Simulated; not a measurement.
**CH4OSi (SMILES CO[SiH]) at B3LYP/aug-cc-pVDZ**

Aim: the electronic atomisation energy of CH4OSi at B3LYP/aug-cc-pVDZ, from 5 runs. 

Program for the calculation: unnamed code.

57 further runs of the same task are left out: 57 set aside as unsound or not needed. Runs told in other sessions of the task aren't counted.

**1. The molecule**

The species is CH4OSi (7 atoms), meant as a singlet with charge 0. SMILES: `CO[SiH]`. The shape is that of a PBE0-D4/def2-TZVP optimisation. This is one conformer, not always the lowest.

Bond lengths: C1–O2 1.410 Å, O2–Si3 1.639 Å, C1–H4 1.092 Å, C1–H5 1.095 Å, C1–H6 1.092 Å, Si3–H7 1.552 Å. Angles: C1–O2–Si3 130.6°, O2–C1–H4 109.2°, O2–C1–H5 110.9°, O2–C1–H6 109.2°, O2–Si3–H7 97.1°, H4–C1–H5 109.5°, H4–C1–H6 108.5°, H5–C1–H6 109.5°.

**2. The energy at B3LYP/aug-cc-pVDZ**

The input, in.yaml:

```yaml
crystal:
  periodic: [false, false, false]
  atoms:
    - {symbol: C, position_ang: [-0.512400, 0.485500, -0.338500]}
    - {symbol: O, position_ang: [-0.443200, -0.446500, 0.717600]}
    - {symbol: Si, position_ang: [0.796900, -1.387300, 1.229900]}
    - {symbol: H, position_ang: [-1.296400, 0.180800, -1.035500]}
    - {symbol: H, position_ang: [0.443800, 0.547500, -0.868700]}
    - {symbol: H, position_ang: [-0.769300, 1.467500, 0.065400]}
    - {symbol: H, position_ang: [1.841700, -0.915600, 0.184100]}
basis:
  gaussian: {orbitals: aug-cc-pVDZ}
hamiltonian: {xc: {name: B3LYP}}
accuracy: high
output: {orbitals: {seedname: orbitals}}
```

Started as:

```bash
$ dft run in.yaml --threads 1 --pin off --max-ram 3480MiB --events-out events.jsonl --progress --plain --runs-dir runs
```

The log of the run:

```text
Warning: RAYON_NUM_THREADS=1 ignored (pool sized by the plan → 1); use --threads N
Functional definition: B3LYP
  name "B3LYP"
  parameter a0 = 0.2
  parameter ax = 0.72
  parameter ac = 0.81
  exchange = (1 - a0 - ax)*slater_x + ax*b88_x + a0*exact_x
  correlation = (1 - ac)*vwn_rpa_c + ac*lyp_c
2191 factors; integrals over basis functions are off by at most 3.5e-9 eV
mean field evaluation 1: about -11019.8241 eV, gradient 5.7e1 eV
mean field evaluation 2: about -10984.5739 eV, gradient 1.4e2 eV
mean field evaluation 4: about -11026.8183 eV, gradient 8.4e0 eV
mean field evaluation 8: about -11026.9601 eV, gradient 4.0e-2 eV
mean field evaluation 16: about -11026.9601 eV, gradient 1.2e-6 eV
mean field -11026.96014000 eV, -405.2333108030 hartree, gradient 8.5e-8 eV, S^2 0.000000; 0 other end points of the search recorded, 0 dependent functions left out
reference -11026.96018439 eV, -405.2333124343 hartree; 16, 16 occupied and 93, 93 virtual orbitals, 2191 factors
Total energy: -11026.96018439 eV, -405.2333124343 hartree
```

It took 9.6 s on 1 thread of Arm Neoverse V2, shared host; peak memory 0.34 GiB.

**3. The C atom, same level**

The input, run.yaml:

```yaml
crystal:
  periodic: [false, false, false]
  atoms:
    - {symbol: C, position_ang: [0.000000, 0.000000, 0.000000]}
basis:
  gaussian:
    orbitals: aug-cc-pVDZ
magnetization:
  spin_polarized: true
  initial_magnetization: 2
accuracy: high
hamiltonian:
  xc: {name: B3LYP}
```

Run the same way, it converges to -37.85420 Eh (log not shown).

**4. The H atom, same level**

The input, input.yaml:

```yaml
basis:
  gaussian:
    orbitals: aug-cc-pVDZ
crystal:
  periodic: [false, false, false]
  atoms:
    - {symbol: H, position_ang: [0.000000, 0.000000, 0.000000]}
magnetization:
  spin_polarized: true
  initial_magnetization: 1
hamiltonian:
  xc: {name: B3LYP}
accuracy: high
```

Run the same way, it converges to -0.50166 Eh (log not shown).

**5. The O atom at the same level**

The input, in.yaml:

```yaml
crystal:
  periodic: [false, false, false]
  atoms:
    - {symbol: O, position_ang: [0.000000, 0.000000, 0.000000]}
basis:
  gaussian:
    orbitals: aug-cc-pVDZ
accuracy: high
hamiltonian:
  xc: {name: B3LYP}
magnetization:
  spin_polarized: true
  initial_magnetization: 2
```

Run the same way, it converges to -75.07716 Eh (log not shown).

**6. The Si atom**

The input, input.yaml:

```yaml
basis:
  gaussian: {orbitals: aug-cc-pVDZ}
crystal:
  periodic: [false, false, false]
  atoms:
    - symbol: Si
      position_ang: [0.000000, 0.000000, 0.000000]
accuracy: high
magnetization: {spin_polarized: true, initial_magnetization: 2}
hamiltonian: {xc: {name: B3LYP}}
```

Run the same way, it converges to -289.38984 Eh (log not shown).

**7. Results**

Level: B3LYP/aug-cc-pVDZ.

| quantity | value |
| --- | --- |
| molecule: total energy | -405.23331 Eh |
| molecule: HOMO energy | -6.39 eV |
| molecule: LUMO energy | -2.24 eV |
| molecule: HOMO–LUMO gap | 4.16 eV |
| C atom: total energy | -37.85420 Eh |
| C atom: ⟨S²⟩ | 2.004 |
| H atom: total energy | -0.50166 Eh |
| H atom: ⟨S²⟩ | 0.750 |
| O atom: total energy | -75.07716 Eh |
| O atom: ⟨S²⟩ | 2.004 |
| Si atom: total energy | -289.38984 Eh |
| Si atom: ⟨S²⟩ | 2.004 |
| electronic atomisation energy | 24.639 eV |

Taking the molecule apart into free atoms costs 24.64 eV (568 kcal/mol), before zero-point energy and without spin-orbit coupling.
